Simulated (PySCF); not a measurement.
**One shape, several levels: C3H6SSi (SMILES C=C1[SiH2]CS1)**

Aim: a comparison of 5 runs (HF/STO-3G, B3LYP/6-31G*, B2PLYP/aug-cc-pVDZ, MP2/6-31G, CCSD(T)/def2-SVP) of C3H6SSi. 

Program for the calculation: PySCF 2.14.0.

## Step 1: Starting point

The species is C3H6SSi (11 atoms), meant as a singlet with charge 0. As SMILES, `C=C1[SiH2]CS1`. The shape is that of a GFN2-xTB optimisation.

Bond lengths: C1–C2 1.325 Å, C2–Si3 1.892 Å, Si3–C4 1.920 Å, C2–S5 1.779 Å, C4–S5 1.839 Å, C1–H6 1.078 Å, C1–H7 1.077 Å, Si3–H8 1.461 Å, Si3–H9 1.461 Å, C4–H10 1.087 Å, C4–H11 1.087 Å. Some angles: C1–C2–Si3 136.9°, C1–C2–S5 126.3°, Si3–C2–S5 96.8°, C2–Si3–C4 81.9°, Si3–C4–S5 93.9°, C2–S5–C4 87.4°, C2–C1–H6 122.4°, C2–C1–H7 120.7°, C2–Si3–H8 115.2°, C2–Si3–H9 115.3°.

## Step 2: Energy and gradient at HF/STO-3G (run 1)

geometry.xyz

```xyz
11

C     -0.562690     1.439100     1.506760
C     -0.249130     0.669630     0.474640
Si     0.359330    -1.101790     0.205440
C      0.274700    -0.563110    -1.635700
S     -0.312840     1.134150    -1.241770
H     -0.897540     2.456780     1.388570
H     -0.491390     1.063400     2.513590
H      1.717230    -1.370640     0.673220
H     -0.598220    -2.149310     0.552880
H      1.216110    -0.509910    -2.175780
H     -0.455550    -1.068300    -2.261870
```

run.py

```python
import pyscf.grad
from pyscf import gto

mol = gto.M(
    atom='geometry.xyz',
    max_memory=1860,
    charge=0,
    verbose=4,
    basis='sto-3g',
)

mf = mol.RHF()
mf.conv_tol = 1e-10
mf.kernel()
if not mf.converged:
    mf = mf.newton().run(mf.mo_coeff, mf.mo_occ)

etot = mf.e_tot
print('E(%s) = %.9f' % ('HF', etot))
grad = mf.Gradients().kernel()
mf.analyze()
```

Run with:

```console
OMP_NUM_THREADS=1 python run.py
```

Output:

```text
PySCF version 2.14.0

[... 79 lines left out ...]
Total Energy =                        -794.458444541912627
[... 3 lines left out ...]
Two-electron Coulomb Energy =          638.884468153469015
[... 5 lines left out ...]
MO #3   energy= -10.9903080046885  occ= 2
[... 3 lines left out ...]
MO #7   energy= -6.26727168853459  occ= 2
[... 3 lines left out ...]
MO #11  energy= -4.01065539522136  occ= 2
[... 3 lines left out ...]
MO #15  energy= -0.919934327233061 occ= 2
[... 3 lines left out ...]
MO #19  energy= -0.546583714953753 occ= 2
[... 3 lines left out ...]
MO #23  energy= -0.401514284912707 occ= 2
[... 3 lines left out ...]
MO #27  energy= -0.217947590258732 occ= 2
[... 3 lines left out ...]
MO #31  energy= 0.4801228824653    occ= 0
[... 3 lines left out ...]
MO #35  energy= 0.725159112661311  occ= 0
[... 3 lines left out ...]
MO #39  energy= 1.04540162205978   occ= 0
[... 14 lines left out ...]
pop of  2 Si 3s           1.11020
pop of  2 Si 2px          1.99885
pop of  2 Si 2py          1.99887
pop of  2 Si 2pz          1.99911
pop of  2 Si 3px          0.78867
pop of  2 Si 3py          0.74711
pop of  2 Si 3pz          0.70825
pop of  3 C 1s            1.99980
pop of  3 C 2s            1.13064
pop of  3 C 2px           1.03036
pop of  3 C 2py           1.00585
pop of  3 C 2pz           1.11855
pop of  4 S 1s            2.00000
pop of  4 S 2s            1.99972
pop of  4 S 3s            1.79412
pop of  4 S 2px           1.99989
pop of  4 S 2py           1.99938
pop of  4 S 2pz           1.99927
pop of  4 S 3px           1.83771
pop of  4 S 3py           1.22475
pop of  4 S 3pz           1.00785
pop of  5 H 1s            0.96981
pop of  6 H 1s            0.97437
pop of  7 H 1s            1.12765
pop of  8 H 1s            1.12763
pop of  9 H 1s            0.97595
pop of  10 H 1s           0.97595
 ** Mulliken atomic charges  **
charge of    0C =     -0.13248
charge of    1C =     -0.21739
charge of    2Si =      0.64911
charge of    3C =     -0.28519
charge of    4S =      0.13731
charge of    5H =      0.03019
charge of    6H =      0.02563
charge of    7H =     -0.12765
charge of    8H =     -0.12763
charge of    9H =      0.02405
charge of   10H =      0.02405
Dipole moment(X, Y, Z, Debye):  0.59827, -1.85031,  0.39101
```

Run time: 2.8 s. Hardware: 1 thread of Intel Xeon at 2.70GHz, shared host; peak memory 0.12 GiB.

## Step 3: Energy and forces at B3LYP/6-31G(d) (Cartesian functions) (run 2)

job.py

```python
# C=C1[SiH2]CS1
from pyscf import gto, dft

mol = gto.M(
    atom=[
    ('C', (-0.562690, 1.439100, 1.506760)),
    ('C', (-0.249130, 0.669630, 0.474640)),
    ('Si', (0.359330, -1.101790, 0.205440)),
    ('C', (0.274700, -0.563110, -1.635700)),
    ('S', (-0.312840, 1.134150, -1.241770)),
    ('H', (-0.897540, 2.456780, 1.388570)),
    ('H', (-0.491390, 1.063400, 2.513590)),
    ('H', (1.717230, -1.370640, 0.673220)),
    ('H', (-0.598220, -2.149310, 0.552880)),
    ('H', (1.216110, -0.509910, -2.175780)),
    ('H', (-0.455550, -1.068300, -2.261870)),
],
    verbose=3,
    basis='6-31g*',
    max_memory=1860,
    cart=True,
)

ks = dft.RKS(mol)
ks.xc = 'b3lyp'
ks.grids.level = 5
ks.conv_tol = 1e-10
ks.kernel()
if not ks.converged:
    ks = ks.newton().run(ks.mo_coeff, ks.mo_occ)

energy = ks.e_tot
print(f'total energy: {energy:.8f} hartree')
grad = ks.nuc_grad_method().kernel()
ks.analyze()
```

Run with:

```console
OMP_NUM_THREADS=1 python job.py
```

Output:

```text
converged SCF energy = -805.572630176095
[... 16 lines left out ...]
MO #7   energy= -5.90513857199218  occ= 2
[... 7 lines left out ...]
MO #15  energy= -0.734552273120739 occ= 2
[... 7 lines left out ...]
MO #23  energy= -0.362039076643597 occ= 2
[... 7 lines left out ...]
MO #31  energy= 0.0646370158388132 occ= 0
[... 7 lines left out ...]
MO #39  energy= 0.235288585156725  occ= 0
[... 7 lines left out ...]
MO #47  energy= 0.441743452955651  occ= 0
[... 7 lines left out ...]
MO #55  energy= 0.682539955356994  occ= 0
[... 7 lines left out ...]
MO #63  energy= 0.878936611754682  occ= 0
[... 7 lines left out ...]
MO #71  energy= 1.17552650205166   occ= 0
[... 7 lines left out ...]
MO #79  energy= 1.81981365590661   occ= 0
[... 7 lines left out ...]
MO #87  energy= 2.27528224111065   occ= 0
[... 7 lines left out ...]
MO #95  energy= 4.34398089771944   occ= 0
[... 12 lines left out ...]
Dipole moment(X, Y, Z, Debye):  0.52920, -1.64971,  0.38733
```

Wall time 54 s (1 thread of Intel Xeon at 2.70GHz, shared host); peak memory 0.94 GiB.

Runs 3 to 4 aren't shown in full; the table further down has their settings and results.

## Step 4: The energy at CCSD(T)/def2-SVP (run 5)

run.py

```python
from pyscf import gto, scf, cc

system = gto.Mole()
system.atom = '''
C   -0.562690   1.439100   1.506760
C   -0.249130   0.669630   0.474640
Si   0.359330  -1.101790   0.205440
C    0.274700  -0.563110  -1.635700
S   -0.312840   1.134150  -1.241770
H   -0.897540   2.456780   1.388570
H   -0.491390   1.063400   2.513590
H    1.717230  -1.370640   0.673220
H   -0.598220  -2.149310   0.552880
H    1.216110  -0.509910  -2.175780
H   -0.455550  -1.068300  -2.261870
'''
system.verbose = 4
system.charge = 0
system.max_memory = 1860
system.basis = 'def2-svp'
system.build()

hf = scf.RHF(system)
hf.conv_tol = 1e-10
hf.kernel()
if not hf.converged:
    hf = hf.newton().run(hf.mo_coeff, hf.mo_occ)

mycc = cc.CCSD(hf, frozen=13)
mycc.kernel()
e_t = mycc.ccsd_t()
etot = mycc.e_tot + e_t
print(f'total energy: {etot:.8f} hartree')
dip = hf.dip_moment()
pop, q = hf.mulliken_pop()
```

Run with:

```console
OMP_NUM_THREADS=1 python run.py
```

Output:

```text
PySCF version 2.14.0

[... 69 lines left out ...]
converged SCF energy = -803.212303123015
[... 12 lines left out ...]
Init t2, MP2 energy = -803.837016777496  E_corr(MP2) -0.624713654480807
[... 12 lines left out ...]
CCSD converged
[... 2 lines left out ...]
total energy: -803.91998830 hartree
Dipole moment(X, Y, Z, Debye):  0.56478, -1.80966,  0.72324
[... 81 lines left out ...]
pop of  5 H 2px           0.00571
pop of  5 H 2py           0.01767
pop of  5 H 2pz           0.00351
pop of  6 H 1s            0.75703
pop of  6 H 2s            0.16711
pop of  6 H 2px           0.00460
pop of  6 H 2py           0.00542
pop of  6 H 2pz           0.01708
pop of  7 H 1s            0.75461
pop of  7 H 2s            0.36141
pop of  7 H 2px           0.00947
pop of  7 H 2py           0.00096
pop of  7 H 2pz           0.00166
pop of  8 H 1s            0.75462
pop of  8 H 2s            0.36146
pop of  8 H 2px           0.00516
pop of  8 H 2py           0.00573
pop of  8 H 2pz           0.00120
pop of  9 H 1s            0.74257
pop of  9 H 2s            0.13554
pop of  9 H 2px           0.01502
pop of  9 H 2py           0.00299
pop of  9 H 2pz           0.00750
pop of  10 H 1s           0.74262
pop of  10 H 2s           0.13547
pop of  10 H 2px          0.01063
pop of  10 H 2py          0.00620
pop of  10 H 2pz          0.00869
 ** Mulliken atomic charges  **
charge of    0C =     -0.04060
charge of    1C =     -0.42561
charge of    2Si =      0.87609
charge of    3C =     -0.39795
charge of    4S =     -0.05213
charge of    5H =      0.05493
charge of    6H =      0.04877
charge of    7H =     -0.12811
charge of    8H =     -0.12817
charge of    9H =      0.09638
charge of   10H =      0.09640
```

It took 64 s on 1 thread of Intel Xeon at 2.70GHz, shared host; peak memory 0.75 GiB.

## Step 5: All runs side by side

```tsv
run	level	Cartesian functions	integration grid	energy (Eh)	dipole moment (D) of the reference	HOMO energy (eV)	LUMO energy (eV)	wall time
1	HF/STO-3G	no	–	-794.458445	1.98	-5.93	8.90	2.8 s
2	B3LYP/6-31G* (Cartesian functions)	yes	5	-805.572630	1.78	-5.70	-0.58	54 s
3	B2PLYP/aug-cc-pVDZ	no	5	-805.189245	1.85	-6.99	0.09	92 s
4	MP2/6-31G	no	–	-803.725433	2.39	-8.45	2.77	14 s
5	CCSD(T)/def2-SVP	no	–	-803.919988	2.03	-8.43	3.11	64 s
```

## Step 6: Summary of results

| quantity | value |
| --- | --- |
| run 5: total energy | -803.91999 Eh |
| run 5: dipole moment (Hartree–Fock density) | 2.03 D |
| run 5: HOMO energy (Hartree–Fock orbitals) | -8.43 eV |
| run 5: LUMO energy (Hartree–Fock orbitals) | 3.11 eV |
| run 5: HOMO–LUMO gap (Hartree–Fock orbitals) | 11.54 eV |
| run 5: correlation energy (13 core orbitals frozen) | -707.7 mEh |
| run 5: (T) correction | -25.68 mEh |
| run 5: T1 diagnostic | 0.013 |

**Reading.** Over runs 1, 2, 3 the dipole moment (its size) runs from 1.78 D (B3LYP/6-31G*) to 1.98 D (HF/STO-3G). The two ends differ in method and basis. Over runs 1, 2, 3 the HOMO–LUMO gap runs from 5.12 eV (B3LYP/6-31G*) to 14.83 eV (HF/STO-3G). Totals of different functionals can't be ranked against each other. In run 1 the basis is minimal, so the values are rough. All runs together took 3.8 min, the longest 92 s.
